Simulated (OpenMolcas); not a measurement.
# A workflow on [CuH8O4]2+ ([Cu(H2O)4]2+), part 2 of 2

OpenMolcas 26.06. Earlier steps stand in the parts before.

## (4) A calculation of the kind “magnetism” at CASSCF(9,5)/ANO-RCC-VDZP (DKH2, RICD fitting, multiplet size 2, 5 states averaged) (run 3)

The input, step3.inp:

```
* CuH8O4 CASSCF

&GATEWAY
  XBAS
  Cu.ANO-RCC-VDZP
  O.ANO-RCC-VDZP
  H.ANO-RCC-VDZP
  End of Basis
  ZMAT
  Cu1
  O2 1 2.00604
  H3 2 0.969612 1 115.10154
  H4 2 0.969704 3 107.67389 1 132.47418
  O5 1 1.993657 2 89.92548 3 -124.13048
  H6 5 0.969673 1 114.95951 2 52.04599
  H7 5 0.969888 6 107.80086 1 132.04342
  O8 1 2.005837 5 90.50167 6 -118.93272
  H9 8 0.969614 1 115.36019 5 61.68705
  H10 8 0.96989 9 107.69268 1 132.51545
  O11 1 1.993978 8 89.79587 9 -123.71606
  H12 11 0.969744 1 114.83396 8 52.5552
  H13 11 0.969814 12 107.83925 1 131.95566
  End of ZMAT
  RICD
  AMFI
  AngMom
  0.0 0.0 0.0

&SEWARD
  Relativistic
  R02E00

&RASSCF
  FileOrb
  $CurrDir/step2.RasOrb
  Spin
  2
  Nactel
  9 0 0
  Inactive
  29
  Ras2
  5
  CIRoot
  5 5 1
  OrbListing
  Nothing
  OrbAppear
  Compact
>>> COPY $Project.JobIph JOB001

&RASSI
  NrOfJobIphs
  1 all
  SpinOrbit
  MEES
  EPRG
  1.0
  Properties
  3
  'ANGMOM' 1
  'ANGMOM' 2
  'ANGMOM' 3

&SINGLE_ANISO
  MLTP
  1
  2
  TINT
  0 300 7
```

The run is started by

```sh
$ export MOLCAS_MEM=1860
$ pymolcas step3.inp > step3.log
```

Output:

```text
--- Start Module: gateway ---

                                              &GATEWAY

                       available to each process: 1.9 GB of memory, 1 thread

++    Symmetry information:
      ---------------------

                    Character Table for C1

                             E
                    a        1  x, y, xy, Rz, z, xz, Ry, yz, Rx, I
--

++    Basis set information:
      ----------------------

      Basis set label: CU.ANO-RCC...5S4P2D1F.

      Electronic valence basis set:
      ------------------
      Associated Effective Charge  29.000000 au
      Associated Actual Charge     29.000000 au
      Nuclear Model: Point charge

      Shell  nPrim  nBasis  Cartesian Spherical Contaminant
         s      21       5        X
         p      15       4        X
         d      10       2                 X
         f       6       1                 X

      Basis set label: O.ANO-RCC...3S2P1D.

      Electronic valence basis set:
      ------------------
      Associated Effective Charge   8.000000 au
      Associated Actual Charge      8.000000 au
      Nuclear Model: Point charge

      Shell  nPrim  nBasis  Cartesian Spherical Contaminant
         s      14       3        X
         p       9       2        X
         d       4       1                 X

      Basis set label: H.ANO-RCC...2S1P.

      Electronic valence basis set:
      ------------------
      Associated Effective Charge   1.000000 au
      Associated Actual Charge      1.000000 au
      Nuclear Model: Point charge

      Shell  nPrim  nBasis  Cartesian Spherical Contaminant
         s       8       2        X
         p       4       1        X

      Basis set label: O.ANO-RCC...3S2P1D.

      Electronic valence basis set:
      ------------------
      Associated Effective Charge   8.000000 au
      Associated Actual Charge      8.000000 au
      Nuclear Model: Point charge

      Shell  nPrim  nBasis  Cartesian Spherical Contaminant
         s      14       3        X
         p       9       2        X
         d       4       1                 X

      Basis set label: H.ANO-RCC...2S1P.

      Electronic valence basis set:
      ------------------
      Associated Effective Charge   1.000000 au
      Associated Actual Charge      1.000000 au
      Nuclear Model: Point charge

      Shell  nPrim  nBasis  Cartesian Spherical Contaminant
         s       8       2        X
         p       4       1        X

      Basis set label: O.ANO-RCC...3S2P1D.

      Electronic valence basis set:
      ------------------
      Associated Effective Charge   8.000000 au
      Associated Actual Charge      8.000000 au
      Nuclear Model: Point charge

      Shell  nPrim  nBasis  Cartesian Spherical Contaminant
         s      14       3        X
         p       9       2        X
         d       4       1                 X

      Basis set label: H.ANO-RCC...2S1P.

      Electronic valence basis set:
      ------------------
      Associated Effective Charge   1.000000 au
      Associated Actual Charge      1.000000 au
      Nuclear Model: Point charge

      Shell  nPrim  nBasis  Cartesian Spherical Contaminant
         s       8       2        X
         p       4       1        X

      Basis set label: O.ANO-RCC...3S2P1D.

      Electronic valence basis set:
      ------------------
      Associated Effective Charge   8.000000 au
      Associated Actual Charge      8.000000 au
      Nuclear Model: Point charge

      Shell  nPrim  nBasis  Cartesian Spherical Contaminant
         s      14       3        X
         p       9       2        X
         d       4       1                 X

      Basis set label: H.ANO-RCC...2S1P.

      Electronic valence basis set:
      ------------------
      Associated Effective Charge   1.000000 au
      Associated Actual Charge      1.000000 au
      Nuclear Model: Point charge

      Shell  nPrim  nBasis  Cartesian Spherical Contaminant
         s       8       2        X
         p       4       1        X
--

++    Molecular structure info:
      -------------------------

                    ************************************************
                    **** Cartesian Coordinates / bohr, angstrom ****
                    ************************************************

     Center  Label                x              y              z                     x              y              z
        1      CU1              0.000000       0.000000       0.000000              0.000000       0.000000       0.000000
        2      O2               0.000000       0.000000       3.790866              0.000000       0.000000       2.006040
        3      H3               1.659254       0.000000       4.568172              0.878039       0.000000       2.417372
[... 9 lines of this table left out ...]
       13      H13              0.892306      -4.738004      -0.715613              0.472188      -2.507244      -0.378686

                    ***************************************
                    *    InterNuclear Distances / bohr    *
                    ***************************************

               1 CU1           2 O2            3 H3            4 H4            5 O5            6 H6
    1 CU1      0.000000
    2 O2       3.790866        0.000000
    3 H3       4.860177        1.832301        0.000000
    4 H4       4.902431        1.832475        2.958724        0.000000
[... 8 lines of this table left out ...]
   13 H13      4.874115        6.599488        7.138296        6.632878        8.442850        9.684357

               7 H7            8 O8            9 H9           10 H10          11 O11          12 H12
[... 185 lines left out ...]
                                         RASSCF iterations: Energy and convergence statistics
[... 20 lines left out ...]
      printout of CI-coefficients larger than  0.05 for root  1
[... 8 lines left out ...]
      printout of CI-coefficients larger than  0.05 for root  2
[... 7 lines left out ...]
      printout of CI-coefficients larger than  0.05 for root  3
[... 8 lines left out ...]
      printout of CI-coefficients larger than  0.05 for root  4
[... 8 lines left out ...]
      printout of CI-coefficients larger than  0.05 for root  5
[... 8 lines left out ...]
      Natural orbitals and occupation numbers for root  1
[... 8 lines left out ...]
      Natural orbitals and occupation numbers for root  4
[... 9 lines left out ...]
++    Final optimization conditions:
[... 16 lines left out ...]
::    RASSCF root number  1 Total energy:  -1957.05500196
[... 2 lines left out ...]
::    RASSCF root number  4 Total energy:  -1957.00399764
[... 35 lines left out ...]
      Dipole Moment (debye):
[... 202 lines left out ...]
      Von Neumann Entropy (Root   3) =  0.50000
[... 151 lines left out ...]
      Dipole Moment (debye):
[... 200 lines left out ...]
      Natural orbitals for root   1 are written to the RASORB.1 file
[... 2 lines left out ...]
      Natural orbitals for root   4 are written to the RASORB.4 file
[... 2 lines left out ...]
      Spin density orbitals for root   2 are written to the SPDORB.2 file
[... 2 lines left out ...]
      Spin density orbitals for root   5 are written to the SPDORB.5 file
[... 87 lines left out ...]
::    RASSI State    3     Total energy:   -1957.00482014483714
[... 19 lines left out ...]
 Electric-dipole - electric-octupole not included
[... 21 lines left out ...]
::    SO-RASSI State    2     Total energy:   -1957.05552410040400
[... 2 lines left out ...]
::    SO-RASSI State    5     Total energy:   -1957.00820210006805
[... 2 lines left out ...]
::    SO-RASSI State    8     Total energy:   -1957.00509356730936
[... 15 lines left out ...]
 Weights of the five most important spin-orbit-free states for each spin-orbit state.
[... 37 lines left out ...]
  STATE          5
[... 29 lines left out ...]
  STATE          1                2                3                4
[... 26 lines left out ...]
  STATE          5
[... 29 lines left out ...]
  STATE          1                2                3                4
[... 22 lines left out ...]
 Electric-dipole - magnetic-quadrupole not included
[... 47 lines left out ...]
   STATE    3   S =  0.5   E =         0.05018182
[... 66 lines left out ...]
   SO-STATE    1   E =        -0.00052214
[... 9 lines left out ...]
   SO-STATE    4   E =         0.03474095
[... 16 lines left out ...]
   SO-STATE    7   E =         0.04990840
[... 9 lines left out ...]
   SO-STATE   10   E =         0.05632981
[... 14 lines left out ...]
     restart_check: NO ERROR WAS LOCATED WHILE READING INPUT
[... 20 lines left out ...]
@@@@@@@@@@@@@@@@@@@@@@@@@@@@@@@@@@@@@@@@@@@@@@@@@@@@@@@@@@@@@@@@@@@@@@@@@@@@@@@@@@@@@@@@@@@@@@@
[... 29 lines left out ...]
 ###    WARNING: write_2d_real_array:: all array elements are                ###
[... 8 lines left out ...]
 ###    WARNING: write_2d_real_array:: all array elements are                ###
[... 8 lines left out ...]
 ###    WARNING: write_2d_real_array:: all array elements are                ###
[... 32 lines left out ...]
   W(n,m) = -0.5 * ( (-1)**m * Y(n,+m) - Y(n,-m) ) * I;   (I = imaginary unit)
[... 40 lines left out ...]
ANGULAR MOMENTS ALONG THE MAIN MAGNETIC AXES
--------------|--- H || Xm --|--- H || Ym --|--- H || Zm --|
--------------|--------------|--------------|--------------|
 <1| mu_X |1> | -1.045511677 |  0.000000000 |  0.000000000 |
 <1| mu_Y |1> |  0.000000000 | -1.048697032 |  0.000000000 |
 <1| mu_Z |1> | -0.000000000 | -0.000000000 | -1.371336478 |
--------------|--------------|--------------|--------------|
  <1| L_X |1> |  0.067882963 | -0.000057189 | -0.000004845 |
  <1| L_Y |1> |  0.000050519 |  0.070946419 |  0.000002136 |
  <1| L_Z |1> |  0.000000895 |  0.000000355 |  0.374792748 |
--------------|--------------|--------------|--------------|
  <1| S_X |1> |  0.488248159 |  0.000028561 |  0.000002420 |
  <1| S_Y |1> | -0.000025230 |  0.488309038 | -0.000001067 |
  <1| S_Z |1> | -0.000000447 | -0.000000177 |  0.497694712 |
-----------------------------------------------------------|

%%%%%%%%%%%%%%%%%%%%%%%%%%%%%%%%%%%%%%%%%%%%%%%%%%%%%%%%%%%%%%%%%%%%%%%%%%%%%%%%%%%%%%%%%%%%%%%
                                   CALCULATION OF THE MAGNETIC SUSCEPTIBILITY
%%%%%%%%%%%%%%%%%%%%%%%%%%%%%%%%%%%%%%%%%%%%%%%%%%%%%%%%%%%%%%%%%%%%%%%%%%%%%%%%%%%%%%%%%%%%%%%

     Temperature dependence of the magnetic susceptibility calculated in
       7 points, equally distributed in temperature range 0.0 --- 300.0 K.
     The algorithm employed for XT=f(T) in this section is based on the zero magnetic field limit.

     |     T      | Statistical |    CHI*T    |    CHI*T    |     CHI     |    1/CHI    |
     |            |  Sum (Z)    |    (zJ=0)   |             |             |             |
     |            |             |             |             |             |             |
-----|----------------------------------------------------------------------------------|
Units|   kelvin   |    ---      |  cm3*K/mol  |  cm3*K/mol  |   cm3/mol   |   mol/cm3   |
-----|----------------------------------------------------------------------------------|
     |   0.000100 | 2.00000E+00 |  0.50937908 |  0.50937908 | 5.09379E+03 | 1.96317E-04 |
     |  50.000000 | 2.00000E+00 |  0.51447634 |  0.51447634 | 1.02895E-02 | 9.71862E+01 |
     | 100.000000 | 2.00000E+00 |  0.51957361 |  0.51957361 | 5.19574E-03 | 1.92466E+02 |
     | 150.000000 | 2.00000E+00 |  0.52467088 |  0.52467088 | 3.49781E-03 | 2.85894E+02 |
     | 200.000000 | 2.00000E+00 |  0.52976814 |  0.52976814 | 2.64884E-03 | 3.77524E+02 |
     | 250.000000 | 2.00000E+00 |  0.53486541 |  0.53486541 | 2.13946E-03 | 4.67407E+02 |
     | 300.000000 | 2.00000E+00 |  0.53996268 |  0.53996268 | 1.79988E-03 | 5.55594E+02 |
-----|----------------------------------------------------------------------------------|

--------------------------------------------------------------------------------------------------------------|
                               VAN VLECK SUSCEPTIBILITY TENSOR FOR zJ = 0,  in cm3*K/mol                      |
--------------------------------------------------------------------------------------------------------------|
     T(K)   |   |          Susceptibility Tensor      |    Main Values  |               Main Axes             |
------------|---|------- x --------- y --------- z ---|-----------------|------ x --------- y --------- z ----|
            | x |    0.623972    0.130540    0.019812 |  X:    0.410072 |  0.52087257 -0.85363392  0.00094445 |
   0.000100 | y |    0.130540    0.489739    0.012094 |  Y:    0.412575 |  0.06835116  0.04060381 -0.99683472 |
            | z |    0.019812    0.012094    0.414426 |  Z:    0.705490 |  0.85089358  0.51928842  0.07949628 |
------------|---|------- x --------- y --------- z ---|-----------------|------ x --------- y --------- z ----|
            | x |    0.632527    0.134490    0.020410 |  X:    0.412155 |  0.52088603 -0.85362589  0.00075985 |
  50.000000 | y |    0.134490    0.494233    0.012458 |  Y:    0.414762 |  0.06825427  0.04076171 -0.99683491 |
            | z |    0.020410    0.012458    0.416669 |  Z:    0.716512 |  0.85089312  0.51928924  0.07949582 |
------------|---|------- x --------- y --------- z ---|-----------------|------ x --------- y --------- z ----|
            | x |    0.641082    0.138440    0.021008 |  X:    0.414238 |  0.52089846 -0.85361845  0.00058943 |
 100.000000 | y |    0.138440    0.498727    0.012823 |  Y:    0.416949 |  0.06816481  0.04090748 -0.99683506 |
            | z |    0.021008    0.012823    0.418912 |  Z:    0.727534 |  0.85089268  0.51929002  0.07949538 |
------------|---|------- x --------- y --------- z ---|-----------------|------ x --------- y --------- z ----|
            | x |    0.649637    0.142390    0.021605 |  X:    0.416321 |  0.52090996 -0.85361152  0.00043161 |
 150.000000 | y |    0.142390    0.503221    0.013187 |  Y:    0.419136 |  0.06808195  0.04104247 -0.99683517 |
            | z |    0.021605    0.013187    0.421155 |  Z:    0.738555 |  0.85089227  0.51929076  0.07949497 |
------------|---|------- x --------- y --------- z ---|-----------------|------ x --------- y --------- z ----|
            | x |    0.658193    0.146340    0.022203 |  X:    0.418404 |  0.52092065 -0.85360506  0.00028504 |
 200.000000 | y |    0.146340    0.507714    0.013551 |  Y:    0.421323 |  0.06800499  0.04116783 -0.99683526 |
            | z |    0.022203    0.013551    0.423397 |  Z:    0.749577 |  0.85089188  0.51929145  0.07949457 |
------------|---|------- x --------- y --------- z ---|-----------------|------ x --------- y --------- z ----|
            | x |    0.666748    0.150291    0.022801 |  X:    0.420487 |  0.52093060 -0.85359902  0.00014857 |
 250.000000 | y |    0.150291    0.512208    0.013916 |  Y:    0.423510 |  0.06793332  0.04128455 -0.99683532 |
            | z |    0.022801    0.013916    0.425640 |  Z:    0.760599 |  0.85089152  0.51929211  0.07949420 |
------------|---|------- x --------- y --------- z ---|-----------------|------ x --------- y --------- z ----|
            | x |    0.675303    0.154241    0.023398 |  X:    0.422570 |  0.52093989 -0.85359336  0.00002118 |
 300.000000 | y |    0.154241    0.516702    0.014280 |  Y:    0.425697 |  0.06786642  0.04139349 -0.99683536 |
            | z |    0.023398    0.014280    0.427883 |  Z:    0.771621 |  0.85089117  0.51929274  0.07949385 |
--------------------------------------------------------------------------------------------------------------|

     ON USER REQUEST, THE MAGNETIZATION VECTOR AND THE MEAN MAGNETIZATION WAS NOT CALCULATED
--- Stop Module: single_aniso /rc=_RC_ALL_IS_WELL_ ---

.##################.
.# Happy landing! #.
.##################.

    Timing: Wall=20.93 User=18.84 System=2.04
```

It took 21 s on 1 thread of AMD EPYC 7B13 (Zen 3), shared host; peak memory 0.18 GiB.

The roots found:

```
excited state  energy (eV)  strength    label
            1        0.950    0.0000  doublet
            2        1.366    0.0000  doublet
            3        1.388    0.0000  doublet
            4        1.392    0.0000  doublet
```

Runs 4 to 8 aren't shown in full; the table further down has their settings and results.

## (5) The vertical excitations at CASPT2[IPEA 0](9,5)/ANO-RCC-VDZP (DKH2, RICD fitting, ipea shift 0 Eh, pt2 variant XMS, 5 states averaged) (run 9)

The input, step9.inp:

```
&GATEWAY
XBAS
Cu.ANO-RCC-VDZP
O.ANO-RCC-VDZP
H.ANO-RCC-VDZP
End of Basis
ZMAT
Cu1
O2 1 2.00604
H3 2 0.969612 1 115.10154
H4 2 0.969704 3 107.67389 1 132.47418
O5 1 1.993657 2 89.92548 3 -124.13048
H6 5 0.969673 1 114.95951 2 52.04599
H7 5 0.969888 6 107.80086 1 132.04342
O8 1 2.005837 5 90.50167 6 -118.93272
H9 8 0.969614 1 115.36019 5 61.68705
H10 8 0.96989 9 107.69268 1 132.51545
O11 1 1.993978 8 89.79587 9 -123.71606
H12 11 0.969744 1 114.83396 8 52.5552
H13 11 0.969814 12 107.83925 1 131.95566
End of ZMAT
RICD
&SEWARD
Relativistic=R02E00
&RASSCF
FileOrb=$CurrDir/step2.RasOrb
Spin=2
Nactel=9 0 0
Inactive=29
Ras2=5
CIRoot=5 5 1
OrbListing=Nothing
OrbAppear=Compact
&CASPT2
XMultistate=all
IPEA=0
Imaginary=0.1
Properties
```

The run is started by

```sh
$ export MOLCAS_MEM=1860
$ pymolcas step9.inp > step9.log
```

Output, shortened:

```text
[...]
      Basis functions          130
[...]
      Number of active orbitals                  5
[...]
      Spin quantum number                      0.5
[...]
      Active orbitals                            5
[...]
      Number of CSFs                             5
[...]
      Number of root(s) required                 5
[...]
      Convergence after  4 iterations
[...]
      Natural orbitals and occupation numbers for root  1
      sym 1:   2.000000   2.000000   1.000000   2.000000   2.000000
      Natural orbitals and occupation numbers for root  2
      sym 1:   1.000000   2.000000   2.000000   2.000000   2.000000
      Natural orbitals and occupation numbers for root  3
      sym 1:   2.000000   2.000000   2.000000   1.000000   2.000000
      Natural orbitals and occupation numbers for root  4
      sym 1:   2.000000   1.000000   2.000000   2.000000   2.000000
[...]
::    RASSCF root number  1 Total energy:  -1957.05500196
::    RASSCF root number  2 Total energy:  -1957.02008352
[...]
::    XMS-CASPT2 Root  2     Total energy:  -1958.41670572
::    XMS-CASPT2 Root  3     Total energy:  -1958.39788094
::    XMS-CASPT2 Root  4     Total energy:  -1958.39670806
::    XMS-CASPT2 Root  5     Total energy:  -1958.39643261
[...]
```

Wall time 47 s (1 thread of AMD EPYC 7B13 (Zen 3), shared host); peak memory 0.18 GiB.

The roots found:

```
excited state  energy (eV)
            1        1.421
            2        1.933
            3        1.965
            4        1.973
```

## (6) Overview of the runs

```
run                                                                                                                        level  integral approximation       task   energy (Eh)  wall time
  1                                                                                                       ROHF/ANO-RCC-MB (DKH2)                    none     energy  -1956.608142       11 s
  2                                                             CASSCF(9,5)/ANO-RCC-VDZP (DKH2, RICD fitting, 5 states averaged)                    RICD    excited  -1957.055002       38 s
  3                                           CASSCF(9,5)/ANO-RCC-VDZP (DKH2, RICD fitting, multiplet size 2, 5 states averaged)                    RICD  magnetism  -1957.055002       21 s
  4  CASPT2[IPEA 0](9,5)/ANO-RCC-VDZP (DKH2, RICD fitting, ipea shift 0 Eh, multiplet size 2, pt2 variant SS, 5 states averaged)                    RICD  magnetism  -1958.458774       47 s
  5                                PC-NEVPT2(9,5)/ANO-RCC-VDZP (DKH2, RICD fitting, pt2 variant QD-PC-NEVPT2, 5 states averaged)                    RICD    excited  -1958.413138       34 s
  6                                                   MC-PDFT[tOreLYP](9,5)/ANO-RCC-VDZP (DKH2, RICD fitting, 5 states averaged)                    RICD    excited  -1960.409022       34 s
  7                                       CASPT2[IPEA 0](9,5)/ANO-RCC-VDZP (DKH2, RICD fitting, ipea shift 0 Eh, pt2 variant SS)                    RICD     energy  -1958.458194       25 s
  8                                                      SC-NEVPT2(9,5)/ANO-RCC-VDZP (DKH2, RICD fitting, pt2 variant SC-NEVPT2)                    RICD     energy  -1958.412312       23 s
  9                   CASPT2[IPEA 0](9,5)/ANO-RCC-VDZP (DKH2, RICD fitting, ipea shift 0 Eh, pt2 variant XMS, 5 states averaged)                    RICD    excited  -1958.468928       47 s
```

## (7) Summary of results

This closing draws on all 2 parts.

```
                                                                                  quantity           value
                  run 9, CASPT2[IPEA 0](9,5)/ANO-RCC-VDZP: energy of the lowest of 5 roots  -1958.46893 Eh
run 9, CASPT2[IPEA 0](9,5)/ANO-RCC-VDZP: lowest excitation energy within this active space         1.42 eV
```

**Reading.** In run 1 the basis is minimal, so the values are rough. All runs together took 4.7 min, the longest 47 s.
